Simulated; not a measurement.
**TaNF: properties of a relaxed candidate**

The task, for TaNF: see whether it has a gap, which orbitals make up the states near it and how charge is shared.

Program: an electronic-structure code. Level of theory: DFT PBE, scalar-relativistic, plane waves, PAW. These are calculated values, not measurements.

1 further run of the same task is left out (set aside as unsound or not needed).

**1. The structure to begin with**

It takes space group Pmmn (No. 59, orthorhombic). The conventional cell has a = 3.169 Å, b = 4.189 Å, c = 34.851 Å, α = 90.00°, β = 90.00°, γ = 90.00°. Ta (site symmetry mm2) has 4 N at 2.10 to 2.11 Å and 2 F at 2.13 Å as nearest neighbours. N (site symmetry mm2) has 4 Ta at 2.10 to 2.11 Å as nearest neighbours. F (site symmetry mm2) has 2 Ta at 2.13 Å as nearest neighbours.

Structure file:

```
Ta N F
1.0
     3.16851    0.00000    0.00000
     0.00000    4.18916    0.00000
     0.00000    0.00000   34.85063
Ta N F
2 2 2
Direct
  0.25000 0.75000 0.30624
  0.75000 0.25000 0.26764
  0.75000 0.75000 0.26622
  0.25000 0.25000 0.30766
  0.75000 0.75000 0.34727
  0.25000 0.25000 0.22661
```

It is the end of an earlier relaxation with the same method, from a generated guess; it is a trial structure. At a tolerance of 0.05 Å it has layer group pmmn (No. 46); it has 2.21 Å²/atom, an uncorrected energy of -1.80 eV/atom over the elements.

It is a sheet, periodic along a and b, with vacuum along c; volumes and pressures of the box carry no meaning, and space groups named for it are those of the box.

**2. Bands, states and charges**

input.yaml

```yaml
crystal:
  lattice:
    - [3.1685056774, 0.0, 0.0]
    - [0.0, 4.1891614894, 0.0]
    - [0.0, 0.0, 34.8506296]
  atoms:
    - { symbol: Ta, position: [0.25, 0.7499997885, 0.3062418791] }
    - { symbol: Ta, position: [0.75, 0.2500002115, 0.267635845] }
    - { symbol: "N", position: [0.75, 0.7500001553, 0.2662216347] }
    - { symbol: "N", position: [0.25, 0.2499998447, 0.3076560894] }
    - { symbol: F, position: [0.75, 0.7499997405, 0.3472664229] }
    - { symbol: F, position: [0.25, 0.2500002595, 0.2266113012] }
  periodic: [true, true, false]
basis:
  ecutwfc: 420
kpoints:
  mp_grid: { grid: [12, 10, 1] }
  band_path:
    path:
      - [0.0, 0.0, 0.0]
      - [0.5, 0.0, 0.0]
      - [0.5, 0.5, 0.0]
      - [0.0, 0.5, 0.0]
      - [0.0, 0.0, 0.0]
    npoints: 14
hamiltonian:
  xc: pbe
scf:
  occupations: { method: gaussian, width: 0.1 }
  n_extra_bands: 15
output:
  forces: true
  stress: true
  eigenvalues: true
  populations: true
  dos: { projected: true, de: 0.02, nscf_kmesh: { grid: [15, 12, 1] } }
  bader: true
  write_density: true
  write_potential: true
  elf: true
  volumetric_format: npy
```

On the command line:

```sh
$ dft run input.yaml --threads 1 --pin off --max-ram 2560MiB --backend cpu --events-out ev --progress --plain --runs-dir out
```

The log of the run:

```text
Warning: the atoms were moved onto the symmetric positions of the space group found under crystal.symmetry.tolerance 1.0e-5 (fractional; no operation is sought that the atoms, as they stand in a round, miss by more than twice it, and no atom is moved by as much as it), and the run uses the moved positions. Before a round's move an operation carried an atom to 2.17e-6 Å from where it should land, the largest such distance. Atom 4 (counting from 0) moved farthest, by 1.09e-6 Å; the longest move in fractions of the cell, of whichever atom, is 0.02 of the tolerance, in 1 round. To run the atoms as typed, lower crystal.symmetry.tolerance until the operations that they miss are no longer found, or set crystal.symmetry.detect: false (a key that needs symmetry detection or time reversal refuses this as the deck is read). The positions used, in the order of the run's atom list: position: [0.25, 0.75, 0.3062418791]; position: [0.75, 0.25, 0.267635845]; position: [0.75, 0.75, 0.2662216347]; position: [0.25, 0.25, 0.3076560894]; position: [0.75, 0.75, 0.3472664229]; position: [0.25, 0.24999999999999997, 0.2266113012];
Warning: RAYON_NUM_THREADS=1 ignored (pool sized by the plan → 1); use --threads N
scf.n_extra_bands = 15 over 25 filled bands (N_el = 50.0): the run solves 40 bands
Engine: dft, aarch64-unknown-linux-gnu
Pseudopotentials: kind: paw
Pseudopotential: Ta, paw, valence charge 13, recommended cutoff 420 eV (normal), Ta.paw
Pseudopotential: N, paw, valence charge 5, recommended cutoff 420 eV (normal), N.paw
Pseudopotential: F, paw, valence charge 7, recommended cutoff 420 eV (normal), F.paw
Functional definition: PBE
  parameter kappa = 0.804
  parameter beta = 0.06672455060314922
  exchange = pbe_x(kappa = kappa, mu = beta*pi^2/3)
  correlation = pbe_c(beta = beta)
Crystal: 6 atoms, lattice volume = 462.586 Å³
Basis set: ecut = 420 eV, 9025 PW (Γ), exchange–correlation on 48×60×480 points (8 copies of the dense FFT grid, shifted against one another)
Bands: 40, of which v1, the nominal top of the filled ones, is band 25 counted from 1 (24 counted from 0)
Symmetry: 8 space group operations
Space group: Pmmn (ITA 59), of the structure as read, at distance tolerance 7.7e-5 Å
k-points: 42 of 120
Non-local potential: Ta, projectors of the file, l = 0: 3, l = 1: 2, l = 2: 2, l = 3: 1
Non-local potential: N, projectors of the file, l = 0: 2, l = 1: 2, l = 2: 1
Non-local potential: F, projectors of the file, l = 0: 2, l = 1: 2, l = 2: 1
PAW form: soft (Blöchl's): semilocal exchange-correlation on the pseudo side does not see the compensation charge
PAW one-centre angular grid: Ta, 590 points (default); XC on 64 Gauss nodes
PAW one-centre angular grid: N, 110 points (default); XC on 64 Gauss nodes
PAW one-centre angular grid: F, 110 points (default); XC on 64 Gauss nodes
Initial density: superposition of atomic densities (neutral atoms: chi_scale 0, normalization atom), corrected by the library's trained network
Initial wavefunctions: pseudopotential atomic-orbital guess
Functional: x = pbe(κ = 0.804, μ = 0.2195149727645171), c = pbe(β = 0.06672455060314922)
SCF iter   1: F=—  HF=-22254.487804 eV  |F-HF|=—  |Δ(HF+E_count)|=         —  Δρ=2.39e-3  dr2=2.09e-2  ethr=1.77e-3  ⟨swp⟩=11.1  Hψ=11874  notcnv=0  defer=167
preconditioner: auto → LDOS  [metal: Δε(μ)=0.015 eV  Ē_g=11.748 eV  σ=0.100 eV  W_gap=0.08  n_scr=46 (ndim 8)  ℏωp=9.5 eV  f_vac=0.820  D(μ)=2.50/eV (n_scr^D=10)  β→1.0]
SCF iter   2: F=—  HF=-22254.490561 eV  |F-HF|=—  |Δ(HF+E_count)|=   2.76e-3  Δρ=9.65e-4  dr2=3.36e-3  ethr=4.19e-5  ⟨swp⟩=3.5  Hψ=4095  notcnv=0  defer=340
SCF iter   3: F=—  HF=-22254.490960 eV  |F-HF|=—  |Δ(HF+E_count)|=   3.99e-4  Δρ=4.16e-4  dr2=6.48e-4  ethr=6.71e-6  ⟨swp⟩=3.3  Hψ=3018  notcnv=0  defer=340
SCF iter   4: F=—  HF=-22254.490842 eV  |F-HF|=—  |Δ(HF+E_count)|=   1.18e-4  Δρ=7.20e-5  dr2=3.85e-5  ethr=1.30e-6  ⟨swp⟩=3.1  Hψ=2822  notcnv=0  defer=340
SCF iter   5: F=—  HF=-22254.490655 eV  |F-HF|=—  |Δ(HF+E_count)|=   1.87e-4  Δρ=2.71e-5  dr2=2.41e-6  ethr=7.71e-8  ⟨swp⟩=3.5  Hψ=3115  notcnv=0  defer=340
SCF iter   6: F=—  HF=-22254.490658 eV  |F-HF|=—  |Δ(HF+E_count)|=   3.33e-6  Δρ=4.95e-6  dr2=1.30e-7  ethr=4.82e-9  ⟨swp⟩=3.4  Hψ=3022  notcnv=0  defer=340
SCF iter   7: F=-22254.490658 eV  HF=-22254.490658 eV  |F-HF|=5.91e-8  |Δ(HF+E_count)|=   2.66e-7  Δρ=9.83e-7  dr2=3.61e-9  ethr=2.00e-10  ⟨swp⟩=35.6  Hψ=23146  notcnv=0
SCF 1 converged in 7 iterations: F = -22254.490658 eV  dr2 = 3.61e-9
NSCF: frozen V_eff on 57 k-points
NSCF: frozen V_eff on 56 k-points
WARN: The output density's exchange-correlation potential varies sharply where the density is thin. Do not read a vacuum level from v_tot or v_xc, or from such a field of the output density. On a cell that repeats whose density bears no net charge and no dipole along the vacuum's axis use v_es (v_loc + v_h of the components); under efield.dipole_correction with no amplitude use v_es + v_field, which holds any external_charges[].barrier, or the levels of the report's work_function block, which leave it out; under a non-zero efield.amplitude the vacuum is tilted and has no level; on a cell that repeats and bears such a dipole with no correction it is tilted too, and efield.dipole_correction with no amplitude gives each side of its ramp a level where efield: is served; in a cell that repeats whose density bears a net charge (total_charge, or a fill off its count) it is curved and has none; of a slab under crystal.periodic whose density bears no net charge use v_es, which has a level on each side, short of where the two are joined; of another it falls or rises all the way out and has none; of a slab beside external_charges read slab_vacuum_level instead, which it has where they leave it neutral. The grid or the basis barely resolves most such structure, and the values can differ between equally converged runs; as a rule a tighter scf.convergence.dr2_threshold does not remove it. Where the density itself ripples (under the LDA too) a higher basis.ecutwfc lessens it. The files hold the spikes' plane waves up to the density's cutoff. Files: v_tot_of_output_density and the like, and their columns of v_z.tsv (output.write_potential); v_xc_of_output_density and the like, and their columns of v_comp_z.tsv (output.write_potential_components). Measured: with its Gaussian average of σ = 0.25 Å subtracted twice, the exchange-correlation potential is over 0.1 eV at 20 of the grid points where the equally averaged density (valence and model cores) is under 1e-3 e/Å³, and 0.115 eV at the most among them, at an averaged density of 8.5e-4 e/Å³. The input density's (outcome.potential() and, of a run that writes arrays, v_tot and v_xc) is over 0.1 eV, so measured, at 18 points of its own thin density, 0.119 eV at the most. See output.write_potential in the manual, Limitations
SCF converged after 7 iterations
Free energy (F): -22254.490658 eV
Harris-Foulkes:  -22254.490658 eV  (|F-HF|=5.91e-8)
Internal energy: -22254.478214 eV  (E = F + TS)
E sigma→0 (E₀):  -22254.484436 eV
Entropy (-TS):   -0.012444 eV (-2.074 meV/atom)
Fermi energy:    -5.139448 eV
--- Per-component energies (eV) ---
  E_band       = -1268.166412
  E_kinetic    = 1403.751102
  E_local      = -125517.261070  (includes V_loc(G=0)·N_el)
  E_nonlocal   = 266.167035
  E_hartree    = 61869.681446
  E_xc         = -715.926717
  E_vxc        = -764.288860  (∫ρ·V_xc dr)
  E_paw        = -17448.423879  (= ΣΔE_a)
  E_vpaw       = -395.908185  (= ΣTr[D̂ρ^β])
  E_aug_tail   = 0.004773  (compensation charges beyond the density's cutoff)
  E_ewald      = 57887.529096
  E_smearing   = -0.012444  (= −TS)
  E_closure    = -0.000000  (closes the sum)
  Σ components = -22254.490658   (vs F -22254.490658, Δ=0.00e0)
--- Forces (eV/Å), atoms counted from 1 ---
  atom   1  Ta     0.00000000     0.00000000     0.00013249
  atom   2  Ta     0.00000000     0.00000000    -0.00013249
  atom   3  N      0.00000000     0.00000000    -0.00013141
  atom   4  N      0.00000000     0.00000000     0.00013141
  atom   5  F      0.00000000     0.00000000    -0.00019288
  atom   6  F      0.00000000     0.00000000     0.00019288
  max |Σ_I F_I| component: 0.00e0 eV/Å
--- 2D stress c σ (N/m, compression-positive) ---
       -0.002706       0.000000       0.000000
        0.000000      -0.002992       0.000000
        0.000000       0.000000       0.000000
  P = ½ c Tr σ = -0.0028 N/m
--- Band table (eV; the first three rows and the last of 42) ---
  k-point 0: bands = ["-74.4968", "-74.4235", "-41.2406", "-41.2061", "-41.0802", "-41.0800", "-40.8036", "-40.6171", "-30.0148", "-29.9715", "-21.5104", "-20.8317", "-12.8476", "-12.3813", "-12.3285", "-12.2827", "-11.3463", "-11.1865", "-9.8101", "-9.3978", "-9.3072", "-9.2679", "-8.6050", "-8.0425", "-6.2220", "-5.4999", "-4.6498", "-3.7402", "-2.8701", "-2.2650", "-2.0888", "-1.2512 (-1.2512°)", "-0.6310 (-0.6311°)", "-0.0088 (-0.0113°?)", "0.0414", "0.2703", "0.5192", "0.9378", "1.1388", "1.3624"]
  k-point 1: bands = ["-74.4950", "-74.4253", "-41.2476", "-41.2382", "-41.0732", "-41.0402", "-40.8103", "-40.6236", "-30.0128", "-29.9719", "-21.4165", "-20.7598", "-12.8743", "-12.4168", "-12.3337", "-12.2876", "-11.3841", "-11.2210", "-10.1751", "-9.3546", "-9.2726", "-9.2524", "-8.7785", "-8.5473", "-5.9060", "-5.4992", "-4.5351", "-3.7420", "-2.8202", "-2.0798", "-2.0285", "-0.7349 (-0.7349°)", "-0.5532 (-0.5533°)", "0.0398 (0.0398°?)", "0.1425 (0.0805°?)", "0.3537", "0.6071", "1.0571", "1.2943", "1.3253"]
  k-point 2: bands = ["-74.4898", "-74.4305", "-41.2870", "-41.2670", "-41.0535", "-40.9679", "-40.8298", "-40.6423", "-30.0076", "-29.9731", "-21.1529", "-20.5653", "-12.9520", "-12.5234", "-12.3468", "-12.3018", "-11.4796", "-11.3213", "-10.8140", "-9.6373", "-9.4727", "-9.2747", "-9.1780", "-9.1156", "-5.4675", "-5.1595", "-4.1096", "-3.8374", "-2.5271", "-1.9040", "-1.7962", "-0.3278 (-0.3278°)", "0.1760 (0.1760°)", "0.2006 (0.1946°)", "0.5996", "0.6571", "0.9844", "1.2099", "1.2209", "1.5326"]
  k-point 41: bands = ["-74.4447", "-74.4447", "-41.5331", "-41.5331", "-41.0592", "-41.0592", "-40.7503", "-40.7503", "-29.8940", "-29.8940", "-19.7777", "-19.7777", "-13.3974", "-13.3974", "-12.2812", "-12.2812", "-11.6875", "-11.6875", "-11.3581", "-11.3581", "-9.9072", "-9.9072", "-9.7571", "-9.7571", "-3.0338", "-3.0338", "-2.8980", "-2.8980", "-2.5525", "-2.5525", "0.0986", "0.0986", "2.4153", "2.4153", "2.8282", "2.8282", "4.6929", "4.6929", "4.7976", "4.7976"]
  ° read free of the cell's end (the report's vacuum.weakly_bound_levels)
  °? not known for the slab's own: over its row's bound_up_to_ev there, or no deeper under its free states than its continued_xc_part_ev in size
--- Löwdin populations: 6 sites ---
  site symbol       q [e]
     0     Ta     11.7469
     1     Ta     11.7469
     2      N      5.6999
     3      N      5.6999
     4      F      7.4412
     5      F      7.4412
  spilling = 0.004479 (of n_electrons = 50.000000)
--- Bader charges: 6 sites ---
  site symbol  charge [e]  shift [e]
     0     Ta      2.3085     0.0017
     1     Ta      2.3085     0.0017
     2      N     -1.5836     0.0017
     3      N     -1.5836     0.0017
     4      F     -0.7249     0.0001
     5      F     -0.7249     0.0001
  estimated error of the sums over rays = 7.6e-4 e
```

Run time: 3.6 min. Hardware: 1 thread of Arm Neoverse V2, shared host; peak memory 1.1 GiB.

Per atom:

```csv
atom,Löwdin electrons,Bader charge (e),Bader volume (Å³)
Ta1,11.75,+2.31,11.0
Ta2,11.75,+2.31,11.0
N3,5.70,-1.58,14.1
N4,5.70,-1.58,14.1
F5,7.44,-0.72,15.7
F6,7.44,-0.72,15.7
```

The Löwdin counts miss 0.22 of the 50 electrons, which the atomic orbitals do not span, so they are no charges.

bands.tsv at the labelled points (eV, zero at the Fermi level; the bands nearest the Fermi level):

```
point  band 22  band 23  band 24  band 25  band 26  band 27  band 28  band 29
    Γ    -4.13    -3.47    -2.90    -1.08    -0.36     0.49     1.40     2.27
    X    -4.07    -3.39    -3.39    -1.42    -1.42     2.24     2.24     3.38
    S    -4.77    -4.62    -4.62     2.11     2.11     2.24     2.24     2.59
    Y    -4.57    -4.15    -4.15     0.37     0.37     2.62     2.62     3.27
    Γ    -4.13    -3.47    -2.90    -1.08    -0.36     0.49     1.40     2.27
```

States per cell in windows of 1 eV, from dos.tsv and pdos.tsv (zero at the Fermi level):

```csv
from,to,total,Ta 5d,N 2p,F 2p
-8,-7,6.41,1.18,0.83,4.00
-7,-6,6.71,1.05,0.99,4.45
-6,-5,1.80,0.36,0.87,0.46
-5,-4,6.33,1.24,3.23,1.60
-4,-3,2.47,0.34,1.68,0.33
-3,-2,0.02,0.00,0.01,0.00
-2,-1,0.66,0.49,0.10,0.06
-1,0,1.32,0.96,0.25,0.06
0,1,1.96,1.46,0.30,0.11
1,2,2.28,1.79,0.28,0.11
2,3,2.56,2.02,0.33,0.09
3,4,4.13,3.12,0.52,0.11
4,5,2.30,1.04,0.33,0.08
5,6,4.15,1.48,0.52,0.14
```

Below -8 eV lie 24 or so more states.

Density in a lattice plane of the grid's cell (edges 3.17 and 34.85 Å, at 0.250 of the third edge), which holds Ta and N and F.

Values in e/Å³, 12 rows by 6 columns:
```
0.00 0.00 0.00 0.00 0.00 0.00
0.00 0.00 0.00 0.00 0.00 0.00
0.00 0.00 0.00 0.00 0.00 0.00
0.00 0.00 0.00 0.00 0.00 0.00
0.00 0.00 0.00 0.00 0.00 0.00
0.00 0.00 0.00 0.00 0.00 0.00
0.00 0.00 0.00 0.00 0.00 0.00
0.13 0.38 0.38 0.13 0.03 0.03
0.64 0.67 0.67 0.64 2.70 2.70
0.00 0.00 0.00 0.00 0.00 0.00
0.00 0.00 0.00 0.00 0.00 0.00
0.00 0.00 0.00 0.00 0.00 0.00
```
Columns run along the first of these edges and rows up along the second, over one cell in 6 and 12 even steps from the bottom left corner. Atoms in the plane (fractional): Ta at (0.75, 0.27), N at (0.25, 0.31), F at (0.25, 0.23).

ELF in the same plane.

Ten even steps from '0' (0.00) to '9' (0.70):
```
000000
000000
000000
000000
000000
000000
000000
000000
000000
000000
000000
000000
033000
977922
266299
488400
000000
000000
000000
000000
```
Columns run along the first of these edges and rows up along the second, over one cell in 6 and 20 even steps from the bottom left corner. Atoms in the plane (fractional): Ta at (0.75, 0.27), N at (0.25, 0.31), F at (0.25, 0.23).

Both are smooth fields of the valence electrons: close to the nuclei they are not physical.

Outside the cores ELF peaks at 0.86 beside N, off the lines to its neighbours, 0.7 Å from N; 0.84 beside F, off the lines to its neighbours, 0.6 Å from F; 0.84 in the shell around F, 0.6 Å from F.

**3. Changed: starting moments, spin_polarized true**

input.yaml

```yaml
crystal:
  lattice:
    - [3.1685056774, 0.0, 0.0]
    - [0.0, 4.1891614894, 0.0]
    - [0.0, 0.0, 34.8506296]
  atoms:
    - { symbol: Ta, position: [0.25, 0.7499997885, 0.3062418791], spin: 3.0 }
    - { symbol: Ta, position: [0.75, 0.2500002115, 0.267635845], spin: 3.0 }
    - { symbol: "N", position: [0.75, 0.7500001553, 0.2662216347], spin: 3.0 }
    - { symbol: "N", position: [0.25, 0.2499998447, 0.3076560894], spin: 3.0 }
    - { symbol: F, position: [0.75, 0.7499997405, 0.3472664229], spin: 2.0 }
    - { symbol: F, position: [0.25, 0.2500002595, 0.2266113012], spin: 1.0 }
  periodic: [true, true, false]
basis:
  ecutwfc: 420
kpoints:
  mp_grid: { grid: [12, 10, 1] }
hamiltonian:
  xc: pbe
scf:
  occupations: { method: gaussian, width: 0.1 }
output:
  forces: true
  eigenvalues: true
  stress: true
magnetization:
  spin_polarized: true
```

On the command line:

```sh
$ dft run input.yaml --threads 1 --pin off --max-ram 2560MiB --backend cpu --events-out ev --progress --plain --runs-dir out
```

The log of the run (excerpt; [...] marks lines left out):

```text
Warning: the atoms were moved onto the symmetric positions of the space group found under crystal.symmetry.tolerance 1.0e-5 (fractional; no operation is sought that the atoms, as they stand in a round, miss by more than twice it, and no atom is moved by as much as it), and the run uses [...]
Warning: where an SCF of this run starts from atoms to list the orders of its open shells, F (site 4, from 0) starts with 1.00 μB on its 2p shell, in the place of the 2.00 μB that the deck gives it: its open shells can hold no more by Hund's first rule. To start from spheres of the given [...]
Warning: RAYON_NUM_THREADS=1 ignored (pool sized by the plan → 1); use --threads N
[...]
[... 5 set-up lines as earlier in the session ...]
[...]
Crystal: 6 atoms, lattice volume = 462.586 Å³
Basis set: ecut = 420 eV, 9025 PW (Γ), exchange–correlation on 48×60×480 points (8 copies of the dense FFT grid, shifted against one another)
Bands: 39, of which v1, the nominal top of the filled ones, is band 25 counted from 1 (24 counted from 0)
[...]
WARN: the starting moments were not kept: the SCF closed with an absolute magnetisation of 6.4e-6 μB, where they sum to 15 μB in size (6 sites). That is at most 0.1 of that sum. Measured as dr2_m measures the in/out step, that magnetisation stands 4.2e-12 eV from none, at or under the [...]
SCF converged after 12 iterations
Magnetization: 0.0000 μB (25.0000 up, 25.0000 down)
Absolute magnetization: 0.0000 μB (∫|ρ↑−ρ↓|, with the PAW one-centre terms)
Spin contamination: 0.0000 ħ² per cell (⟨S²⟩ above its minimum at these occupations)
Per-site moments (μB) at R_I (Å): [(8.112823604336066e-7, 0.8642537157857507), (8.154335160965713e-7, 0.8642537157857507), (-7.143084099465734e-7, 0.8642537157857507), (-7.347106382542071e-7, 0.8642537157857507), (1.295430423671126e-7, 0.8802781222921765), (1.5556419457299528e-7, [...]
Free energy (F): -22254.490658 eV
[...]
E sigma→0 (E₀):  -22254.484436 eV
Entropy (-TS):   -0.012444 eV (-2.074 meV/atom)
Fermi energy:    -5.139516 eV
[...]
--- Forces (eV/Å), atoms counted from 1 ---
  atom   1  Ta     0.00000000     0.00000000     0.00015039
  atom   2  Ta     0.00000000     0.00000000    -0.00014108
  atom   3  N      0.00000000     0.00000000    -0.00013257
  atom   4  N      0.00000000     0.00000000     0.00013235
  atom   5  F      0.00000000     0.00000000    -0.00022972
  atom   6  F      0.00000000     0.00000000     0.00022409
[...]
--- 2D stress c σ (N/m, compression-positive) ---
       -0.002816       0.000000       0.000000
        0.000000      -0.002983       0.000000
        0.000000       0.000000       0.000000
  P = ½ c Tr σ = -0.0029 N/m
--- Band table (eV; the first three rows and the last of 84) ---
[...]
  ° read free of the cell's end (the report's vacuum.weakly_bound_levels)
  °? not known for the slab's own: over its row's bound_up_to_ev there, or no deeper under its free states than its continued_xc_part_ev in size
```

Run time: 3.5 min. Hardware: 1 thread of Arm Neoverse V2, shared host; peak memory 1.3 GiB.

```csv
run,ending,energy change,gap (eV),force (eV/Å),cycles,time
step 2,converged,0,0.00,0.00,7,3.6 min
variant,converged,0.0 meV/atom,0.00,0.00,12,3.5 min
```

With the changed spin polarisation the energy stays within 0.5 meV/atom: no moment survives, so both runs end on the same non-magnetic state.

**4. Summary of results**

```
                 quantity                         value
                      gap                  none (metal)
states at the Fermi level          1.84 per eV per cell
            Bader charges  Ta +2.31, N -1.58, F -0.72 e
```

What this shows: Bands cross the Fermi level: a metal at this level of theory. Of the projected weight within 0.25 eV of the Fermi level, the largest part is Ta 5d (75 %). Bader charges reach 2.3 e, so charge transfer in this metal is strong. These runs have no spin-orbit coupling; with Ta it would split and shift bands.
